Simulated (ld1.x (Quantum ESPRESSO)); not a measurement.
**Pseudopotential generation for Mn: PAW, PBEsol**

Do these settings give a usable potential? It is generated, then checked for transferability, scattering, ghosts and hardness.

The numbers are computed with ld1.x (Quantum ESPRESSO) 7.5 (PBEsol, scalar-relativistic, spin-unpolarised reference atom).

## Step 1: Settings

The settings as typed:

| Item | Value |
| --- | --- |
| element | manganese (Mn, Z = 25) |
| type | PAW |
| frozen core | [Ne] |
| valence charge | 15 |
| reference configuration | 3s2 3p6 3d5 4s2 4p0 |
| partial waves | 3s (bound): rcut 1.15, rcutus 1.25 bohr; 4s (bound): rcut 1.15, rcutus 1.25 bohr; 3p (bound): rcut 1.25, rcutus 1.30 bohr; 4p (bound, empty): rcut 1.25, rcutus 1.30 bohr; 3d (bound): rcut 0.95, rcutus 1.30 bohr; 3d channel at 0.65 Ry: rcut 0.95, rcutus 1.30 bohr |
| local potential | all-electron potential smoothed inside 0.95 bohr (lloc = -1) |
| core correction | Bessel-smoothed model core inside 1.20 bohr |
| augmentation charge | PSQ, inside the norm-conserving radii |

The outer shells as boxes (Hund's rule for the drawing; the calculation is spin-unpolarised):

```
[Ne] core
3s [↑↓]
3p [↑↓][↑↓][↑↓]
3d [↑ ][↑ ][↑ ][↑ ][↑ ]
4s [↑↓]
4p [  ][  ][  ]
```

## Step 2: Generation

File Mn.in:

```
 &input
   title='Mn', zed=25., rel=1, dft='PBESOL', iswitch=3,
   config='[Ar] 3d5 4s2 4p0',
   nld=3, rlderiv=1.40, eminld=-8.0, emaxld=5.0, deld=0.04
 /
 &inputp
   pseudotype=3, lpaw=.true., tm=.true., lloc=-1, rcloc=0.95,
   nlcc=.true., new_core_ps=.true., rcore=1.20,
   which_augfun='PSQ', rmatch_augfun_nc=.true.,
   file_pseudopw='Mn.UPF', file_wfcaegen='ae.wfc', file_wfcncgen='nc.wfc', file_beta='beta', file_chi='chi', file_wfcusgen='us.wfc'
 /
6
3S  1  0   2.00   0.00  1.15  1.25  0.0
4S  2  0   2.00   0.00  1.15  1.25  0.0
3P  2  1   6.00   0.00  1.25  1.30  0.0
4P  3  1   0.00   0.00  1.25  1.30  0.0
3D  3  2   5.00   0.00  0.95  1.30  0.0
3D  3  2   0.00   0.65  0.95  1.30  0.0
 &test
   configts(1)='3s2 3p6 3d5 4s2 4p0'
 /
```

Run with:

```sh
$ ld1.x < Mn.in > Mn.out
```

Output in Mn.out (without the banner and most projector matrices):

```text
     Program LD1 v.7.5
     --------------------------- All-electron run ----------------------------

     Mn
     scalar relativistic calculation

     atomic number is 25.00
     dft =PBESOL   lsd =0 sic =0 latt =0  beta=0.20 tr2=1.0E-14
     Exchange-correlation= PBESOL
                           (   1   4  10   8   0   0   0)
     mesh =1187 r(mesh) = 100.09544 a.u. xmin = -7.00 dx = 0.01250
     1 Ry =  13.60569312 eV, c = 137.03599908

     n l     nl                  e(Ry)          e(Ha)          e(eV)
     1 0     1S 1( 2.00)      -472.0547      -236.0274     -6422.6318
     2 0     2S 1( 2.00)       -54.6174       -27.3087      -743.1073
     2 1     2P 1( 6.00)       -46.2864       -23.1432      -629.7589
     3 0     3S 1( 2.00)        -6.2947        -3.1474       -85.6441
     3 1     3P 1( 6.00)        -4.0044        -2.0022       -54.4824
     3 2     3D 1( 5.00)        -0.4993        -0.2497        -6.7940
     4 0     4S 1( 2.00)        -0.3766        -0.1883        -5.1246
     4 1     4P 1( 0.00)        -0.0990        -0.0495        -1.3473

     final scf error:  8.7E-15 reached in  28 iterations

     Etot =   -2314.330920 Ry,   -1157.165460 Ha,  -31488.076280 eV

     Ekin =    2339.588539 Ry,    1169.794269 Ha,   31831.723693 eV
     Encl =   -5527.166570 Ry,   -2763.583285 Ha,  -75200.932189 eV
     Eh   =     974.781424 Ry,     487.390712 Ha,   13262.576924 eV
     Exc  =    -101.534313 Ry,     -50.767157 Ha,   -1381.444708 eV

     normalization and overlap integrals

     s(1S/1S) =  1.000000  <r> =   0.0609  <r2> =    0.0050  r(max) =   0.0400
     s(2S/2S) =  1.000000  <r> =   0.2797  <r2> =    0.0924  r(max) =   0.2331
     s(2P/2P) =  1.000000  <r> =   0.2473  <r2> =    0.0752  r(max) =   0.1885
     s(3S/3S) =  1.000000  <r> =   0.8522  <r2> =    0.8387  r(max) =   0.7361
     s(3P/3P) =  1.000000  <r> =   0.9048  <r2> =    0.9664  r(max) =   0.7547
     s(3D/3D) =  1.000000  <r> =   1.2237  <r2> =    2.0297  r(max) =   0.7642
     s(4S/4S) =  1.000000  <r> =   3.0808  <r2> =   11.0264  r(max) =   2.5058
     s(4P/4P) =  1.000000  <r> =   4.4782  <r2> =   24.1204  r(max) =   3.3825

     ------------------------ End of All-electron run ------------------------

     --------------------- Generating PAW atomic setup --------------------

      Generating local potential from pseudized AE potential:
      Matching radius rcloc =   0.9500

      Local pseudo, rcloc= 0.957 Estimated cut-off energy=    26.91 Ry

      Computing core charge for nlcc:

       r > 1.21 : true rho core
      Core charge pseudized with two Bessel functions
      Integrated core pseudo-charge :   0.01
      Wfc-us  3S rcutus= 1.260  Estimated cut-off energy=    33.15 Ry
      Wfc-us  4S rcutus= 1.260  Estimated cut-off energy=    64.94 Ry
      Wfc-us  3P rcutus= 1.292  Estimated cut-off energy=    49.35 Ry
      Wfc-us  4P rcutus= 1.292  Estimated cut-off energy=    85.54 Ry
      Wfc-us  3D rcutus= 1.292  Estimated cut-off energy=    68.57 Ry
      Wfc-us  3D rcutus= 1.292  Estimated cut-off energy=    75.97 Ry

     Required augmentation: PSQ   radius:    1.300000

     Q pseudized with Bessel functions
     Expected ecutrho=     442.8365 due to l1=  2   l2=  2

     Estimated PAW energy = -283.543089 Ryd

     The PAW screened D coefficients
    13.81265     4.54624     0.00000     0.00000     0.00000     0.00000
     4.54624     1.43624     0.00000     0.00000     0.00000     0.00000
     0.00000     0.00000     0.87962     0.41782     0.00000     0.00000
     0.00000     0.00000     0.41782     0.09058     0.00000     0.00000
     0.00000     0.00000     0.00000     0.00000    -0.99292    -0.59911
     0.00000     0.00000     0.00000     0.00000    -0.59911    -0.34478

     The PAW descreened D coefficients (US)
     3.20852     0.39704     0.00000     0.00000     0.00000     0.00000
     0.39704    -0.02232     0.00000     0.00000     0.00000     0.00000
     0.00000     0.00000     3.81447     0.15241     0.00000     0.00000
     0.00000     0.00000     0.15241    -0.09263     0.00000     0.00000
     0.00000     0.00000     0.00000     0.00000     3.97199     3.00873
     0.00000     0.00000     0.00000     0.00000     3.00873     2.26503

     ------------------- End of pseudopotential generation -------------------

     [... the all-electron block is printed once more ...]


     Computing logarithmic derivative in   1.40129
     Computing logarithmic derivative in   1.40129
     Computing the partial wave expansion
     R is outside the sphere for l=    0 j= 0.00
     R is outside the sphere for l=    0 j= 0.00
     R is outside the sphere for l=    1 j= 0.00
     R is outside the sphere for l=    1 j= 0.00
     R is outside the sphere for l=    2 j= 0.00
     R is outside the sphere for l=    2 j= 0.00

     ---------------------- Testing the pseudopotential ----------------------

     Mn
     scalar relativistic calculation

     atomic number is 25.00   valence charge is 15.00
     dft = SLA  PW   PSX  PSC   lsd =0 sic =0 latt =0  beta=0.20 tr2=1.0E-14
     mesh =1187 r(mesh) = 100.09544 xmin = -7.00 dx = 0.01250

     n l     nl             e AE (Ry)        e PS (Ry)    De AE-PS (Ry)
     1 0     3S   1( 2.00)       -6.29472       -6.29468       -0.00004
     2 1     3P   1( 6.00)       -4.00438       -4.00435       -0.00003
     3 2     3D   1( 5.00)       -0.49935       -0.49932       -0.00003
     2 0     4S   1( 2.00)       -0.37665       -0.37664       -0.00001
     3 1     4P   1( 0.00)       -0.09902       -0.09902       -0.00000

     eps = 7.8E-15  iter = 37

     Etot =   -2314.330920 Ry,   -1157.165460 Ha,  -31488.076280 eV
     Etotps =  -283.543103 Ry,    -141.771551 Ha,   -3857.800445 eV

     Ekin =     237.833977 Ry,     118.916988 Ha,    3235.896102 eV
     Encl =    -594.927494 Ry,    -297.463747 Ha,   -8094.400914 eV
     Ehrt =     175.084883 Ry,      87.542442 Ha,    2382.151189 eV
     Ecxc =    -101.534469 Ry,     -50.767234 Ha,   -1381.446823 eV
     (Ecc =      -0.004460 Ry,      -0.002230 Ha,      -0.060676 eV)

     ---------------------- End of pseudopotential test ----------------------
```

It took 2.1 s on 1 thread of Neoverse-V2, shared host. This counts the later configuration tests of the new file too.

Partial waves on a coarse radial grid (AE all-electron, PS pseudo):

```tsv
r (bohr)	4s AE	4s PS	3s AE	3s PS
0.065	-0.0376	-0.0931	0.1477	0.2325
0.130	0.1166	-0.1811	-0.4488	0.4573
0.195	0.1632	-0.2594	-0.6413	0.6673
0.260	0.1119	-0.3241	-0.4647	0.8560
0.325	0.0149	-0.3723	-0.1102	1.0180
0.390	-0.0878	-0.4025	0.2777	1.1494
0.455	-0.1737	-0.4142	0.6198	1.2478
0.520	-0.2333	-0.4084	0.8836	1.3124
0.585	-0.2648	-0.3868	1.0631	1.3440
0.650	-0.2708	-0.3520	1.1665	1.3449
0.715	-0.2555	-0.3066	1.2074	1.3183
0.780	-0.2238	-0.2537	1.2007	1.2689
0.845	-0.1802	-0.1959	1.1602	1.2015
0.910	-0.1284	-0.1356	1.0969	1.1214
0.975	-0.0719	-0.0743	1.0199	1.0336
1.040	-0.0130	-0.0134	0.9360	0.9428
1.105	0.0463	0.0465	0.8500	0.8526
1.170	0.1046	0.1046	0.7653	0.7659
1.235	0.1607	0.1607	0.6843	0.6843
1.300	0.2140	0.2140	0.6082	0.6082
1.365	0.2641	0.2641	0.5380	0.5380
1.430	0.3106	0.3106	0.4738	0.4738
1.495	0.3534	0.3534	0.4159	0.4159
1.560	0.3924	0.3924	0.3638	0.3638
1.625	0.4278	0.4278	0.3175	0.3175
1.690	0.4595	0.4595	0.2765	0.2765
```

## Step 3: Testing the new file in other configurations

File Mn.test.in:

```
 &input
   title='Mn', zed=25., rel=1, dft='PBESOL', iswitch=2,
   config='[Ar] 3d5 4s2 4p0'
 /
 &test
   file_pseudo='Mn.UPF', nconf=8,
   configts(1)='3s2 3p6 3d5 4s2 4p0',
   configts(2)='3s2 3p6 3d5 4s1 4p0',
   configts(3)='3s2 3p6 3d5 4s0 4p0',
   configts(4)='3s2 3p6 3d4 4s0 4p0',
   configts(5)='3s2 3p6 3d5.5 4s1.5 4p0',
   configts(6)='3s2 3p6 3d6 4s1 4p0',
   configts(7)='3s2 3p6 3d4 4s2 4p0',
   configts(8)='3s1 3p6 3d5 4s2 4p0'
 /
```

Run with:

```sh
$ ld1.x < Mn.test.in > Mn.test.out
```

Mn.test.out, the pseudopotential blocks:

```text
     ---------------------- Testing the pseudopotential ----------------------

     Mn
     scalar relativistic calculation

     atomic number is 25.00   valence charge is 15.00
     dft =SLA  PW   PSX  PSC   lsd =0 sic =0 latt =0  beta=0.20 tr2=1.0E-14
     mesh =1187 r(mesh) = 100.09544 xmin = -7.00 dx = 0.01250

     n l     nl             e AE (Ry)        e PS (Ry)    De AE-PS (Ry)
     1 0     3S   1( 2.00)       -6.29472       -6.29468       -0.00004
     2 1     3P   1( 6.00)       -4.00438       -4.00435       -0.00003
     3 2     3D   1( 5.00)       -0.49935       -0.49932       -0.00003
     2 0     4S   1( 2.00)       -0.37665       -0.37664       -0.00001
     3 1     4P   1( 0.00)       -0.09902       -0.09902       -0.00000

     eps = 6.5E-15  iter = 16

     Etot =   -2314.330920 Ry,   -1157.165460 Ha,  -31488.076280 eV
     Etotps =  -283.543104 Ry,    -141.771552 Ha,   -3857.800457 eV

     Ekin =     237.833975 Ry,     118.916988 Ha,    3235.896078 eV
     Encl =    -594.927493 Ry,    -297.463747 Ha,   -8094.400906 eV
     Ehrt =     175.084883 Ry,      87.542442 Ha,    2382.151193 eV
     Ecxc =    -101.534469 Ry,     -50.767234 Ha,   -1381.446823 eV
     (Ecc =      -0.004460 Ry,      -0.002230 Ha,      -0.060676 eV)

     ---------------------- End of pseudopotential test ----------------------

     ---------------------- Testing the pseudopotential ----------------------

     Mn
     [...]
     n l     nl             e AE (Ry)        e PS (Ry)    De AE-PS (Ry)
     1 0     3S   1( 2.00)       -6.89962       -6.89963        0.00001
     2 1     3P   1( 6.00)       -4.61021       -4.61024        0.00003
     3 2     3D   1( 5.00)       -1.09763       -1.09762       -0.00001
     2 0     4S   1( 1.00)       -0.87298       -0.87297       -0.00001
     3 1     4P   1( 0.00)       -0.52585       -0.52585       -0.00001

     eps = 5.4E-15  iter = 30

     Etot =   -2313.711153 Ry,   -1156.855577 Ha,  -31479.643927 eV
     Etotps =  -282.923291 Ry,    -141.461646 Ha,   -3849.367479 eV
     dEtot_ae =       0.619766 Ry
     dEtot_ps =       0.619812 Ry,   Delta E=      -0.000046 Ry

     [...]
     ---------------------- End of pseudopotential test ----------------------

     ---------------------- Testing the pseudopotential ----------------------

     Mn
     [...]
     n l     nl             e AE (Ry)        e PS (Ry)    De AE-PS (Ry)
     1 0     3S   1( 2.00)       -7.60106       -7.60118        0.00011
     2 1     3P   1( 6.00)       -5.31193       -5.31205        0.00013
     3 2     3D   1( 5.00)       -1.78459       -1.78461        0.00002
     2 0     4S   1( 0.00)       -1.41309       -1.41308       -0.00001
     3 1     4P   1( 0.00)       -1.00490       -1.00490        0.00000

     eps = 9.8E-15  iter = 13

     Etot =   -2312.571083 Ry,   -1156.285542 Ha,  -31464.132484 eV
     Etotps =  -281.783136 Ry,    -140.891568 Ha,   -3833.854879 eV
     dEtot_ae =       1.759837 Ry
     dEtot_ps =       1.759968 Ry,   Delta E=      -0.000131 Ry

     [...]
     ---------------------- End of pseudopotential test ----------------------

     ---------------------- Testing the pseudopotential ----------------------

     Mn
     [...]
     n l     nl             e AE (Ry)        e PS (Ry)    De AE-PS (Ry)
     1 0     3S   1( 2.00)       -8.93365       -8.93353       -0.00012
     2 1     3P   1( 6.00)       -6.62501       -6.62490       -0.00010
     3 2     3D   1( 4.00)       -3.02539       -3.02528       -0.00011
     2 0     4S   1( 0.00)       -2.19616       -2.19616       -0.00000
     3 1     4P   1( 0.00)       -1.70098       -1.70092       -0.00006

     eps = 2.9E-15  iter =139

     Etot =   -2310.183860 Ry,   -1155.091930 Ha,  -31431.652658 eV
     Etotps =  -279.395901 Ry,    -139.697951 Ha,   -3801.374895 eV
     dEtot_ae =       4.147060 Ry
     dEtot_ps =       4.147202 Ry,   Delta E=      -0.000143 Ry

     [...]
     ---------------------- End of pseudopotential test ----------------------

     ---------------------- Testing the pseudopotential ----------------------

     Mn
     [...]
     n l     nl             e AE (Ry)        e PS (Ry)    De AE-PS (Ry)
     1 0     3S   1( 2.00)       -6.12321       -6.12327        0.00006
     2 1     3P   1( 6.00)       -3.83866       -3.83873        0.00008
     3 2     3D   1( 5.50)       -0.36120       -0.36120       -0.00000
     2 0     4S   1( 1.50)       -0.33792       -0.33791       -0.00001
     3 1     4P   1( 0.00)       -0.08065       -0.08065       -0.00000

     eps = 7.2E-15  iter = 32

     Etot =   -2314.366577 Ry,   -1157.183289 Ha,  -31488.561422 eV
     Etotps =  -283.578722 Ry,    -141.789361 Ha,   -3858.285067 eV
     dEtot_ae =      -0.035657 Ry
     dEtot_ps =      -0.035618 Ry,   Delta E=      -0.000039 Ry

     [...]
     ---------------------- End of pseudopotential test ----------------------

     ---------------------- Testing the pseudopotential ----------------------

     Mn
     [...]
     n l     nl             e AE (Ry)        e PS (Ry)    De AE-PS (Ry)
     1 0     3S   1( 2.00)       -5.98125       -5.98140        0.00015
     2 1     3P   1( 6.00)       -3.70130       -3.70147        0.00017
     3 2     3D   1( 6.00)       -0.24924       -0.24925        0.00002
     2 0     4S   1( 1.00)       -0.30431       -0.30430       -0.00001
     3 1     4P   1( 0.00)       -0.06519       -0.06521        0.00001

     eps = 8.3E-15  iter = 42

     Etot =   -2314.357796 Ry,   -1157.178898 Ha,  -31488.441945 eV
     Etotps =  -283.569909 Ry,    -141.784954 Ha,   -3858.165161 eV
     dEtot_ae =      -0.026876 Ry
     dEtot_ps =      -0.026805 Ry,   Delta E=      -0.000071 Ry

     [...]
     ---------------------- End of pseudopotential test ----------------------

     ---------------------- Testing the pseudopotential ----------------------

     Mn
     [...]
     n l     nl             e AE (Ry)        e PS (Ry)    De AE-PS (Ry)
     1 0     3S   1( 2.00)       -7.36313       -7.36282       -0.00031
     2 1     3P   1( 6.00)       -5.05764       -5.05733       -0.00031
     3 2     3D   1( 4.00)       -1.48828       -1.48812       -0.00016
     2 0     4S   1( 2.00)       -0.99860       -0.99860       -0.00001
     3 1     4P   1( 0.00)       -0.61280       -0.61276       -0.00004

     eps = 8.1E-15  iter = 12

     Etot =   -2313.359785 Ry,   -1156.679892 Ha,  -31474.863311 eV
     Etotps =  -282.572059 Ry,    -141.286029 Ha,   -3844.588717 eV
     dEtot_ae =       0.971135 Ry
     dEtot_ps =       0.971045 Ry,   Delta E=       0.000090 Ry

     [...]
     ---------------------- End of pseudopotential test ----------------------

     ---------------------- Testing the pseudopotential ----------------------

     Mn
     [...]
     n l     nl             e AE (Ry)        e PS (Ry)    De AE-PS (Ry)
     1 0     3S   1( 1.00)       -7.46339       -7.46374        0.00035
     2 1     3P   1( 6.00)       -5.15473       -5.15520        0.00047
     3 2     3D   1( 5.00)       -1.56745       -1.56720       -0.00025
     2 0     4S   1( 2.00)       -1.00836       -1.00840        0.00004
     3 1     4P   1( 0.00)       -0.61710       -0.61709       -0.00001

     eps = 5.9E-15  iter = 16

     Etot =   -2307.475361 Ry,   -1153.737680 Ha,  -31394.801646 eV
     Etotps =  -276.686193 Ry,    -138.343097 Ha,   -3764.507438 eV
     dEtot_ae =       6.855559 Ry
     dEtot_ps =       6.856910 Ry,   Delta E=      -0.001351 Ry

     [...]
     ---------------------- End of pseudopotential test ----------------------
```

The tests as a table, with energies relative to 3s2 3p6 3d5 4s2 4p0.

```tsv
valence configuration	charge	ΔE all-electron (eV)	error AE − PS (meV)
3s2 3p6 3d5 4s1 4p0	+1	8.432	-0.6
3s2 3p6 3d5 4s0 4p0	+2	23.944	-1.8
3s2 3p6 3d4 4s0 4p0	+3	56.424	-1.9
3s2 3p6 3d5.5 4s1.5 4p0	0	-0.485	-0.5
3s2 3p6 3d6 4s1 4p0	0	-0.366	-1.0
3s2 3p6 3d4 4s2 4p0	+1	13.213	+1.2
3s1 3p6 3d5 4s2 4p0	+1	93.275	-18
```

## Step 4: Logarithmic derivatives

Taken from the files of the generation run. The phase is arctan(r·u′/u) with u = r·R, unwrapped, with energies in Ry. A pole is an energy at which the radial function vanishes at the test radius. The pseudo phase is shifted by a multiple of π to meet the all-electron one at the reference energy. Levels narrower than the energy grid can be missing from the poles. The last column is the largest difference on the grid between −1 and +1 Ry.

```tsv
channel	radius (bohr)	reference (Ry)	poles AE	poles PS	window around the reference with phases within 0.05 rad (Ry)	largest difference near zero (rad)
s	1.40	-0.38	-5.01	-5.01	the whole range	0.000
p	1.40	-0.10	-2.44	-2.44	the whole range	0.000
d	1.40	-0.50	1.45	1.45	the whole range	0.000
```

Phases (rad) along the scan:

```tsv
E (Ry)	s AE	s PS	d AE	d PS
-8.00	0.870	0.870	1.309	1.309
-7.52	0.518	0.519	1.300	1.300
-7.04	-0.279	-0.279	1.289	1.289
-6.56	-1.015	-1.015	1.277	1.277
-6.08	-1.327	-1.327	1.263	1.263
-5.60	-1.473	-1.473	1.247	1.247
-5.12	-1.556	-1.556	1.228	1.228
-4.64	-1.612	-1.612	1.205	1.204
-4.16	-1.652	-1.652	1.176	1.175
-3.68	-1.685	-1.684	1.138	1.138
-3.20	-1.712	-1.712	1.088	1.088
-2.72	-1.736	-1.736	1.016	1.015
-2.24	-1.758	-1.758	0.903	0.902
-1.76	-1.780	-1.780	0.706	0.705
-1.28	-1.802	-1.802	0.319	0.319
-0.80	-1.825	-1.825	-0.349	-0.349
-0.32	-1.848	-1.848	-0.941	-0.940
0.16	-1.874	-1.874	-1.252	-1.252
0.64	-1.903	-1.903	-1.419	-1.419
1.12	-1.935	-1.935	-1.521	-1.521
1.60	-1.972	-1.972	-1.591	-1.591
2.08	-2.017	-2.016	-1.645	-1.645
2.56	-2.070	-2.069	-1.690	-1.690
3.04	-2.136	-2.135	-1.730	-1.730
3.52	-2.221	-2.218	-1.768	-1.768
4.00	-2.330	-2.326	-1.805	-1.806
4.48	-2.476	-2.468	-1.845	-1.846
4.96	-2.670	-2.656	-1.888	-1.890
```

## Step 5: Cutoff and ghost test in a Bessel basis

This step uses the generator's waves and projectors in a separate script. Basis: spherical Bessel functions vanishing at 20 bohr, q² up to the cutoff; potential fixed at the reference.

All-electron valence levels (Ry): 3s -6.2947, 4s -0.3766, 3p -4.0044, 4p -0.0990, 3d -0.4994. The lowest levels of each channel (Ry) by cutoff; the last column sums, over occupied levels, occupation times the distance from the level at 400 Ry. A positive value at high cutoff is not a bound level.

```tsv
cutoff (Ry)	s #1	s #2	p #1	p #2	d #1	f #1	Σ f·Δε (mRy)
8	-5.5358	-0.2915	-2.1374	-0.0302	0.0555	0.1105	15668.8
15	-6.1317	-0.3495	-3.4179	-0.0662	0.0536	0.1105	6668.5
25	-6.2786	-0.3698	-3.8902	-0.0848	0.0260	0.1105	3362.0
40	-6.2946	-0.3755	-3.9964	-0.0940	-0.4016	0.1105	543.6
55	-6.2947	-0.3766	-4.0039	-0.0979	-0.4951	0.1105	28.8
70	-6.2949	-0.3767	-4.0042	-0.0989	-0.4989	0.1105	7.8
80	-6.2950	-0.3767	-4.0045	-0.0990	-0.4989	0.1105	5.4
110	-6.2950	-0.3767	-4.0046	-0.0990	-0.4996	0.1105	1.1
120	-6.2950	-0.3767	-4.0046	-0.0990	-0.4996	0.1105	0.8
160	-6.2950	-0.3767	-4.0047	-0.0990	-0.4997	0.1105	0.3
400	-6.2950	-0.3767	-4.0047	-0.0990	-0.4997	0.1105	0.0
```

The sum stays within 10 mRy from 70 Ry and within 1 mRy from 120 Ry. The sum leaves out empty levels, which can need more. Ghost test: no level below the all-electron spectrum of its channel (s, p, d, f tested).

## Step 6: Outcome

| quantity | value |
| --- | --- |
| cutoffs for 10 and 1 mRy, occupied levels | 70 Ry and 120 Ry |
| bound ghosts | none found |
| largest test error (AE − PS) | -18 meV, for 3s1 3p6 3d5 4s2 4p0 |
| largest phase difference near zero energy, channels read | 0.000 rad |
| lowest eigenvalue of the overlap (Bessel basis) | 0.001 (p) |
| density cutoff estimated by the generator | 443 Ry |

The overlap operator is nearly singular (0.001). The worst unpolarised test, 3s1 3p6 3d5 4s2 4p0, is off by 18 meV on 93.3 eV; by total energies transferability rates as good. The potential is of middling hardness: the looser tolerance needs 70 Ry. The slowest occupied level is 3d: taken alone it needs 70 Ry to come within 1 mRy, against 55 Ry for 3p. It is free of bound ghosts as far as tested. Near zero energy the phases of the channels with partial waves agree within 0.001 rad. All of this concerns the isolated atom, not yet a solid.
